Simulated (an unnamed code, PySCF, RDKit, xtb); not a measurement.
**Isomers of CH9N3Zr, a sample narrowed down**

A sample of isomers of CH9N3Zr is drawn. Aim: find which of them has the lowest free energy at 298.15 K, then its properties. The sample is small against all isomers, and the most stable one of this formula need not be in it. One structure proposed beforehand is put among the starts (marked given), to see whether the search confirms or beats it.

The funnel: GFN2-xTB relaxations, single points with a density functional, relaxations at PBE0-D4/def2-SVP, harmonic vibrations (at GFN2-xTB), and a last energy at a higher level. All values are calculated.

1 further run of the same task is left out (set aside as unsound or not needed).

## Step 1: Possible bonding patterns

Isomers were drawn by moving bonds and hydrogen atoms under normal valences; this is a sample, not all of them. O–O, O–halogen and N–halogen bonds and N–N–N chains are not drawn. That gives 1 candidate.

| label | SMILES | spin |
| --- | --- | --- |
| c848 | [CH3][Zr]([NH2])([NH2])[NH2] | singlet |

Candidates are built by distance geometry, with a force field where one applies, in up to four conformers (letters a to d). 6 more come from a given structure, shaken or with two atoms exchanged.

## Step 2: First filter: tight binding

All 10 starts are relaxed the same way. One of them, c266 (given structure with two atoms exchanged), in full:

Input file start.xyz:

```xyz
14
c266
C     -0.750080    -0.225530     1.832240
N      0.068470     0.165430    -0.224930
N     -0.229300    -1.590920    -1.226770
N      2.075180     0.506800    -0.014730
Zr    -0.921280     1.699220    -1.152490
H     -0.401850    -1.204070     2.211080
H     -1.853320    -0.240110     1.847370
H     -0.421280     0.540590     2.555030
H     -0.458320     2.616130    -1.193440
H     -1.297740     1.529570    -2.093970
H     -1.207100    -1.817740    -1.453550
H      0.165480    -2.442180    -0.805270
H      2.588640    -0.153060     0.584730
H      2.642510     0.615860    -0.865300
```

The run is started by

```
$ xtb start.xyz --gfn 2 --opt
```

Output, cut to the lines that bear on the results:

```text
* xtb version 6.7.1
[...]
          :  # basis functions                  35          :
[...]
          :  # electrons                        32          :
[...]
          :  Hamiltonian                  GFN2-xTB          :
[...]
          :  net charge                          0          :
          :  unpaired electrons                  0          :
[...]
   *** convergence criteria satisfied after 38 iterations ***
[...]
   *** GEOMETRY OPTIMIZATION CONVERGED AFTER 77 ITERATIONS ***
[...]
   *** convergence criteria satisfied after 3 iterations ***
[...]
         ::                     SUMMARY                     ::
         :::::::::::::::::::::::::::::::::::::::::::::::::::::
         :: total energy             -17.035821379113 Eh    ::
         :: gradient norm              0.000524446857 Eh/a0 ::
         :: HOMO-LUMO gap              1.980089327430 eV    ::
         ::.................................................::
         :: SCC energy               -17.174355465040 Eh    ::
         :: -> isotropic ES            0.040739141295 Eh    ::
         :: -> anisotropic ES          0.000944265912 Eh    ::
         :: -> anisotropic XC          0.019729201331 Eh    ::
         :: -> dispersion             -0.009719435098 Eh    ::
         :: repulsion energy           0.138534085927 Eh    ::
         :: add. restraining           0.000000000000 Eh    ::
         :: total charge              -0.000000000000 e     ::
         :::::::::::::::::::::::::::::::::::::::::::::::::::::
[...]
        16        2.0000           -0.3301476              -8.9838 (HOMO)
        17                         -0.2573807              -7.0037 (LUMO)
[...]
     #   Z          covCN         q      C6AA      α(0)
     1   6          3.567    -0.301    27.807     7.678
     2   7          2.696    -0.284    27.336     7.765
     3   7          3.163    -0.271    26.989     7.716
     4   7          3.339    -0.230    26.011     7.575
     5  40          4.371     0.986   103.274    24.453
     6   1          0.925     0.045     2.390     2.417
     7   1          0.926     0.044     2.399     2.422
     8   1          0.925     0.045     2.378     2.412
     9   1          0.844    -0.351    34.083     9.151
    10   1          0.839    -0.377    42.327    10.200
    11   1          0.860     0.189     1.167     1.692
    12   1          0.859     0.156     1.363     1.829
    13   1          0.859     0.163     1.314     1.796
    14   1          0.883     0.187     1.170     1.693
[...]
     #   Z sym  total        # sym  WBO       # sym  WBO       # sym  WBO
 ---------------------------------------------------------------------------
     1   6      3.779 --     6      0.917     7      0.914     8      0.913
                             5      0.910
     2   7      2.899 --     4      1.032     3      0.983     5      0.790
     3   7      3.135 --     2      0.983    12      0.945    11      0.910
                             5      0.216
     4   7      3.198 --     2      1.032    13      0.940    14      0.881
                             5      0.246
     5  40      4.029 --     1      0.910     2      0.790     9      0.756
                            10      0.737     4      0.246     3      0.216
     6   1      0.998 --     1      0.917
     7   1      0.998 --     1      0.914
     8   1      0.998 --     1      0.913
     9   1      0.877 --     5      0.756
[...]
molecular dipole:
                 x           y           z       tot (Debye)
 q only:        0.472      -1.089      -0.305
   full:        0.463      -1.207      -0.569       3.590
molecular quadrupole (traceless):
[...]
          | TOTAL ENERGY              -17.035821379113 Eh   |
          | GRADIENT NORM               0.000524446857 Eh/α |
          | HOMO-LUMO GAP               1.980089327430 eV   |
           -------------------------------------------------
[...]
```

## Step 3: What the search left

10 of the 10 relaxations converged; 4 ended on a minimum already found. 6 distinct structures remain:

```csv
label,start,SMILES after,spin,energy (kcal/mol)
c333,altered,[CH3][N]1[NH2][ZrH2]1[NH2] ‡,singlet,0.0
c582,altered,[CH3][N]([NH2])[ZrH2][NH2] ‡,singlet,4.3
c266,altered,[CH3][ZrH2]1[NH2][N]1[NH2] ‡,singlet,29.7
c848d,drawn,[CH3][Zr]([NH2])([NH2])[NH2],singlet,42.5
c468,altered,[CH3][Zr]([NH2])([NH2])[NH2],singlet,42.5
c041,altered,[CH3][Zr]([NH2])([NH2])[NH2] ‡,singlet,42.6
```

‡ marks the bonded skeleton alone, with all bonds drawn single: no Lewis structure was assigned that passes a check against the bond lengths.

## Step 4: Screening with a density functional

A choice of the minima (the low ones first, few conformers of a pattern, up to a cap) and the lowest that fell apart get a single point at r2SCAN-D4/def2-SVP on the tight-binding geometry, and one at HF/STO-3G for comparison. The lowest singlets are also tried as triplets at the same geometry (label ending in t). The first, c848d:

Input file input.yaml:

```yaml
crystal:
  periodic: [false, false, false]
  atoms:
    - {symbol: C, position_ang: [-1.082862, 1.424214, 1.936662]}
    - {symbol: "N", position_ang: [0.579210, -1.490583, 1.513529]}
    - {symbol: "N", position_ang: [-0.701923, -0.007154, -1.196414]}
    - {symbol: N, position_ang: [-2.747451, -1.585811, 1.037200]}
    - {symbol: Zr, position_ang: [-1.038871, -0.492378, 0.763808]}
    - {symbol: H, position_ang: [-1.257341, 1.245932, 3.012004]}
    - {symbol: H, position_ang: [-0.118521, 1.957000, 1.842057]}
    - {symbol: H, position_ang: [-1.872142, 2.110117, 1.585133]}
    - {symbol: H, position_ang: [1.473095, -0.981181, 1.516359]}
    - {symbol: H, position_ang: [0.473909, -1.876882, 2.461474]}
    - {symbol: H, position_ang: [-0.739620, -0.754020, -1.902339]}
    - {symbol: H, position_ang: [0.159845, 0.520172, -1.391750]}
    - {symbol: H, position_ang: [-2.658990, -2.564831, 1.338224]}
    - {symbol: H, position_ang: [-3.445948, -1.583671, 0.282023]}
basis:
  gaussian: {orbitals: def2-SVP}
hamiltonian: {xc: {name: r2SCAN}, dispersion: d4}
scf: {lower_state_search: off}
output: {orbitals: {seedname: orbitals}}
```

The run is started by

```
$ dft run input.yaml --threads 2 --pin off --max-ram 6090MiB --events-out events.jsonl --progress --plain --runs-dir runs
```

Output, cut to the lines that bear on the results:

```text
Warning: RAYON_NUM_THREADS=2 ignored (pool sized by the plan → 2); use --threads N
Functional definition: r2SCAN
  name "r2SCAN"
[...]
1474 factors; their error is unknown
[...]
mean field -6929.94512213 eV, -254.6707859526 hartree, gradient 1.9e-6 eV, S^2 0.000000; 0 other end points of the search recorded, 0 dependent functions left out
reference -6929.94516060 eV, -254.6707873667 hartree; 24, 24 occupied and 108, 108 virtual orbitals, 1474 factors
Total energy: -6930.02060668 eV, -254.6735599589 hartree
Checks for a lower state left out: stability, starts, cluster_reference, orbital_swaps, neighbouring_geometries, increment
```

Run time: 4.2 s. Hardware: 2 threads of Arm Neoverse V1, shared host; peak memory 0.17 GiB.

Relative energies in kcal/mol, each column from its lowest structure that stays in one piece:

```
 label                        SMILES     spin  GFN2-xTB  HF/STO-3G  r2SCAN-D4/def2-SVP
 c848d  [CH3][Zr]([NH2])([NH2])[NH2]  singlet      42.5        0.0                 0.0
  c333  [CH3][N]1[NH2][ZrH2]1[NH2] ‡  singlet       0.0       64.7                75.0
  c582  [CH3][N]([NH2])[ZrH2][NH2] ‡  singlet       4.3       85.4                87.4
c848dt  [CH3][Zr]([NH2])([NH2])[NH2]  triplet         –          –                99.7
  c266  [CH3][ZrH2]1[NH2][N]1[NH2] ‡  singlet      29.7      111.0               125.5
 c582t  [CH3][N]([NH2])[ZrH2][NH2] ‡  triplet         –          –               155.9
 c333t  [CH3][N]1[NH2][ZrH2]1[NH2] ‡  triplet         –          –               159.3
```

‡ marks the bonded skeleton alone, with all bonds drawn single: no Lewis structure was assigned that passes a check against the bond lengths.

## Step 5: Refinement at PBE0-D4/def2-SVP

3 candidates are relaxed at PBE0-D4/def2-SVP (chosen among the lowest in one piece). The first, c848d:

Edit input.yaml of step 4 so:

```diff
@@ -5,3 +5,3 @@
     - {symbol: "N", position_ang: [0.579210, -1.490583, 1.513529]}
-    - {symbol: "N", position_ang: [-0.701923, -0.007154, -1.196414]}
+    - {symbol: N, position_ang: [-0.701923, -0.007154, -1.196414]}
     - {symbol: N, position_ang: [-2.747451, -1.585811, 1.037200]}
@@ -18,5 +18,11 @@
 basis:
-  gaussian: {orbitals: def2-SVP}
-hamiltonian: {xc: {name: r2SCAN}, dispersion: d4}
-scf: {lower_state_search: off}
-output: {orbitals: {seedname: orbitals}}
+  gaussian:
+    orbitals: def2-SVP
+total_charge: 0
+hamiltonian:
+  xc: {name: PBE0}
+  dispersion: d4
+scf:
+  lower_state_search: "off"
+relax:
+  f_tol: 0.006
```

The run is started by

```
$ dft run input.yaml --threads 2 --pin off --max-ram 6090MiB --events-out events.jsonl --progress --plain --runs-dir runs
```

Output, cut to the lines that bear on the results:

```text
Warning: RAYON_NUM_THREADS=2 ignored (pool sized by the plan → 2); use --threads N
[...]
Functional definition: PBE0
  name "PBE0"
[...]
1495 factors; integrals over basis functions are off by at most 3.7e-4 eV
[...]
mean field -6925.56967246 eV, -254.5099911431 hartree, gradient 1.2e-6 eV, S^2 0.000000; 0 other end points of the search recorded, 0 dependent functions left out
[...]
reference -6925.56974892 eV, -254.5099939529 hartree; 24, 24 occupied and 108, 108 virtual orbitals, 1495 factors
relax step   1: F+E_penalty+E_count = -6925.81257304 eV  Δ(F+E_penalty+E_count) = +0.000e0 eV  max|allowed force component| = 6.401e-1 eV/Å  Δτ_max = 0.0000 Å  (18 SCF iters, accepted)
[...]
relax step   3: F+E_penalty+E_count = -6926.08840613 eV  Δ(F+E_penalty+E_count) = -9.033e-2 eV  max|allowed force component| = 8.812e-1 eV/Å  Δτ_max = 0.2000 Å  (24 SCF iters, accepted)
[...]
Atom 5 at    -1.305461     1.270239     2.955296 Å, force     0.000209    -0.000694     0.000892 eV/Å
Atom 6 at    -0.426289     2.139128     1.679869 Å, force     0.000645     0.000675    -0.000168 eV/Å
Atom 7 at    -2.180081     1.894910     1.541303 Å, force    -0.000314     0.000330     0.000029 eV/Å
Atom 8 at     1.559329    -1.787740     1.306195 Å, force     0.001663    -0.000021    -0.000345 eV/Å
Atom 9 at     0.698158    -1.643940     2.701528 Å, force    -0.001931     0.000103     0.000789 eV/Å
Atom 10 at    -0.900679    -0.390136    -2.012703 Å, force    -0.000127    -0.000379     0.000847 eV/Å
Atom 11 at     0.291772     0.574399    -1.415395 Å, force     0.001023    -0.000719     0.001948 eV/Å
Atom 12 at    -2.731359    -2.565735     1.297992 Å, force     0.000264    -0.000663    -0.000078 eV/Å
Atom 13 at    -3.503014    -1.267837     0.642779 Å, force    -0.000260     0.001023    -0.001248 eV/Å
Dipole moment:     0.045131    -0.247277    -0.137746 e Å
Checks for a lower state left out: stability, starts, cluster_reference, orbital_swaps, neighbouring_geometries, increment
```

It took 43 s on 2 threads of Arm Neoverse V1, shared host; peak memory 0.32 GiB.

Energy change by step (eV): 0.0000, -0.1855, -0.2758, -0.3637, -0.4211, -0.4353, -0.4386, -0.4386, -0.4392, -0.4393.

After the run. Bond lengths: C1–Zr5 2.250 Å, N2–Zr5 2.037 Å, N3–Zr5 2.037 Å, N4–Zr5 2.037 Å, C1–H6 1.106 Å, C1–H7 1.106 Å, C1–H8 1.106 Å, N2–H9 1.017 Å, N2–H10 1.020 Å, N3–H11 1.017 Å, N3–H12 1.020 Å, N4–H13 1.017 Å, N4–H14 1.020 Å. Some angles: C1–Zr5–N2 107.5°, C1–Zr5–N3 107.5°, C1–Zr5–N4 107.5°, N2–Zr5–N3 111.3°, N2–Zr5–N4 111.3°, N3–Zr5–N4 111.4°, Zr5–C1–H6 112.0°, Zr5–C1–H7 112.0°, Zr5–C1–H8 112.0°, Zr5–N2–H9 129.5°.

## Step 6: Ranking at PBE0-D4/def2-SVP

| label | spin | r2SCAN-D4/def2-SVP (kcal/mol) | PBE0-D4/def2-SVP, relaxed (kcal/mol) | time | note |
| --- | --- | --- | --- | --- | --- |
| c848d | singlet | 0.0 | 0.0 | 43 s |  |
| c333 | singlet | 75.0 | 63.8 | 2.3 min |  |
| c582 | singlet | 87.4 | 64.6 | 2.9 min | rearranged to [CH3][N]1[NH2][ZrH2]1[NH2] ‡ |

‡ marks the bonded skeleton alone, with all bonds drawn single: no Lewis structure was assigned that passes a check against the bond lengths.

c848d: Bond lengths: C1–Zr5 2.250 Å, N2–Zr5 2.037 Å, N3–Zr5 2.037 Å, N4–Zr5 2.037 Å, C1–H6 1.106 Å, C1–H7 1.106 Å, C1–H8 1.106 Å, N2–H9 1.017 Å, N2–H10 1.020 Å, N3–H11 1.017 Å, N3–H12 1.020 Å, N4–H13 1.017 Å, N4–H14 1.020 Å. Some angles: C1–Zr5–N2 107.5°, C1–Zr5–N3 107.5°, C1–Zr5–N4 107.5°, N2–Zr5–N3 111.3°, N2–Zr5–N4 111.3°, N3–Zr5–N4 111.4°, Zr5–C1–H6 112.0°, Zr5–C1–H7 112.0°, Zr5–C1–H8 112.0°, Zr5–N2–H9 129.5°.

c333: Bond lengths: C1–N4 1.429 Å, N3–N4 1.393 Å, N2–Zr5 2.023 Å, N3–Zr5 2.332 Å, N4–Zr5 2.029 Å, C1–H6 1.108 Å, C1–H7 1.109 Å, C1–H8 1.100 Å, N2–H9 1.021 Å, N2–H10 1.017 Å, N3–H11 1.024 Å, N3–H12 1.025 Å, Zr5–H13 1.885 Å, Zr5–H14 1.880 Å. Some angles: C1–N4–N3 118.6°, C1–N4–Zr5 157.7°, N3–N4–Zr5 83.7°, N4–N3–Zr5 59.9°, N2–Zr5–N3 122.8°, N2–Zr5–N4 108.8°, N3–Zr5–N4 36.4°, N4–C1–H6 112.3°, N4–C1–H7 112.3°, N4–C1–H8 108.9°.

c582: Bond lengths: C1–N3 1.428 Å, N2–N3 1.398 Å, N2–Zr5 2.324 Å, N3–Zr5 2.032 Å, N4–Zr5 2.026 Å, C1–H6 1.099 Å, C1–H7 1.108 Å, C1–H8 1.108 Å, N2–H9 1.025 Å, N2–H10 1.025 Å, Zr5–H11 1.882 Å, Zr5–H12 1.882 Å, N4–H13 1.022 Å, N4–H14 1.015 Å. Some angles: C1–N3–N2 118.1°, C1–N3–Zr5 158.8°, N2–N3–Zr5 83.1°, N3–N2–Zr5 60.2°, N2–Zr5–N3 36.7°, N2–Zr5–N4 86.5°, N3–Zr5–N4 123.2°, N3–C1–H6 108.9°, N3–C1–H7 112.3°, N3–C1–H8 112.3°.

## Step 7: Harmonic analysis of the finalists

The lowest few in one piece go on as finalists. In this search the thermal terms come from GFN2-xTB at its own nearest minimum. The first, c848d:

Input file start.xyz:

```xyz
14
c848d
C     -1.238454     1.410534     1.860386
N      0.677097    -1.466875     1.697661
N     -0.443725    -0.082965    -1.157447
N     -2.591803    -1.631945     0.919689
Zr    -0.883100    -0.531112     0.780817
H     -1.305461     1.270239     2.955296
H     -0.426289     2.139128     1.679869
H     -2.180081     1.894910     1.541303
H      1.559329    -1.787740     1.306195
H      0.698158    -1.643940     2.701528
H     -0.900679    -0.390136    -2.012703
H      0.291772     0.574399    -1.415395
H     -2.731359    -2.565735     1.297992
H     -3.503014    -1.267837     0.642779
```

The run is started by

```
$ xtb start.xyz --gfn 2 --ohess tight
```

Output, cut to the lines that bear on the results:

```text
* xtb version 6.7.1
[...]
          :  # basis functions                  35          :
[...]
          :  # electrons                        32          :
[...]
          :  Hamiltonian                  GFN2-xTB          :
[...]
          :  net charge                          0          :
          :  unpaired electrons                  0          :
[...]
   *** convergence criteria satisfied after 14 iterations ***
[...]
   *** GEOMETRY OPTIMIZATION CONVERGED AFTER 46 ITERATIONS ***
[...]
   *** convergence criteria satisfied after 3 iterations ***
[...]
         ::                     SUMMARY                     ::
         :::::::::::::::::::::::::::::::::::::::::::::::::::::
         :: total energy             -17.015357812639 Eh    ::
         :: gradient norm              0.000357787108 Eh/a0 ::
         :: HOMO-LUMO gap              2.568607839740 eV    ::
         ::.................................................::
         :: SCC energy               -17.193854334444 Eh    ::
         :: -> isotropic ES            0.083570607331 Eh    ::
         :: -> anisotropic ES          0.003365949617 Eh    ::
         :: -> anisotropic XC          0.010195970103 Eh    ::
         :: -> dispersion             -0.006198991109 Eh    ::
         :: repulsion energy           0.178496521805 Eh    ::
         :: add. restraining           0.000000000000 Eh    ::
         :: total charge               0.000000000000 e     ::
         :::::::::::::::::::::::::::::::::::::::::::::::::::::
[...]
        16        2.0000           -0.3339830              -9.0881 (HOMO)
        17                         -0.2395881              -6.5195 (LUMO)
[...]
molecular dipole:
                 x           y           z       tot (Debye)
 q only:        0.022      -0.112      -0.064
   full:        0.105      -0.561      -0.317       1.661
molecular quadrupole (traceless):
[...]
          | TOTAL ENERGY              -17.015357812641 Eh   |
          | TOTAL ENTHALPY            -16.904020121766 Eh   |
          | TOTAL FREE ENERGY         -16.956360178247 Eh   |
          | GRADIENT NORM               0.000357794380 Eh/α |
[...]
```

## Step 8: Zero-point energy and free-energy terms

As xtb prints them, at 298.15 K, with its own treatment of low modes:

| label | SMILES | spin | lowest mode (cm⁻¹) | zero-point (kcal/mol) | G − E (kcal/mol) |
| --- | --- | --- | --- | --- | --- |
| c848d | [CH3][Zr]([NH2])([NH2])[NH2] | singlet | 12i | 61.0 | 37.0 |
| c333 | [CH3][N]1[NH2][ZrH2]1[NH2] ‡ | singlet | 65 | 61.0 | 39.5 |
| c582 | [CH3][N]1[NH2][ZrH2]1[NH2] ‡ | singlet | 62 | 60.8 | 39.2 |

‡ marks the bonded skeleton alone, with all bonds drawn single: no Lewis structure was assigned that passes a check against the bond lengths.

c848d keeps an imaginary mode, a small one that points to a nearly free motion; the harmonic terms are rough for it.

## Step 9: The final energy

Single points at CCSD(T)/def2-SVP + MP2/def2-TZVPP - MP2/def2-SVP on the refined geometries decide the order.

c848d, CCSD(T)/def2-SVP:

Input file input.yaml:

```yaml
crystal:
  periodic: [false, false, false]
  atoms:
    - {symbol: C, position_ang: [-1.238454, 1.410534, 1.860386]}
    - {symbol: "N", position_ang: [0.677097, -1.466875, 1.697661]}
    - {symbol: N, position_ang: [-0.443725, -0.082965, -1.157447]}
    - {symbol: N, position_ang: [-2.591803, -1.631945, 0.919689]}
    - {symbol: Zr, position_ang: [-0.883100, -0.531112, 0.780817]}
    - {symbol: H, position_ang: [-1.305461, 1.270239, 2.955296]}
    - {symbol: H, position_ang: [-0.426289, 2.139128, 1.679869]}
    - {symbol: H, position_ang: [-2.180081, 1.894910, 1.541303]}
    - {symbol: H, position_ang: [1.559329, -1.787740, 1.306195]}
    - {symbol: H, position_ang: [0.698158, -1.643940, 2.701528]}
    - {symbol: H, position_ang: [-0.900679, -0.390136, -2.012703]}
    - {symbol: H, position_ang: [0.291772, 0.574399, -1.415395]}
    - {symbol: H, position_ang: [-2.731359, -2.565735, 1.297992]}
    - {symbol: H, position_ang: [-3.503014, -1.267837, 0.642779]}
basis:
  gaussian:
    orbitals: def2-SVP
total_charge: 0
correlation:
  method: ccsd_t
  frozen_orbitals: {Zr: 0, C: 1, H: 0, "N": 1}
```

The run is started by

```
$ dft run input.yaml --threads 2 --pin off --max-ram 6090MiB --events-out events.jsonl --progress --plain --runs-dir runs
```

Output, cut to the lines that bear on the results:

```text
Warning: RAYON_NUM_THREADS=2 ignored (pool sized by the plan → 2); use --threads N
Functional definition: HF
  name "HF"
[...]
1376 factors; integrals over basis functions are off by at most 1.2e-3 eV
[...]
mean field -6882.65066221 eV, -252.9327466080 hartree, gradient 2.8e-6 eV, S^2 0.000000; 0 other end points of the search recorded, 0 dependent functions left out
4 core orbitals not correlated: weight in the atoms' cores, before any rotation towards them, 1.000 or more for the frozen orbitals, at most 0.000 for the correlated occupied ones
reference -6882.65066221 eV, -252.9327466080 hartree; 20, 20 occupied and 108, 108 virtual orbitals, 1376 factors
second order -25.15880584 eV of doubles, -0.00000000 eV of singles
cycle   1  -25.55035762 eV  change   -3.9e-1 eV  update   1.4e-1
[...]
cycle  10  -26.38590387 eV  change    2.6e-5 eV  update   1.7e-5
perturbative correction -0.86051926 eV, -0.0316234996 hartree
Total energy: -6909.89708534 eV, -253.9340341898 hartree
```

Run time: 59 s. Hardware: 2 threads of Arm Neoverse V1, shared host; peak memory 1.1 GiB.

[end of part 1 of 2]
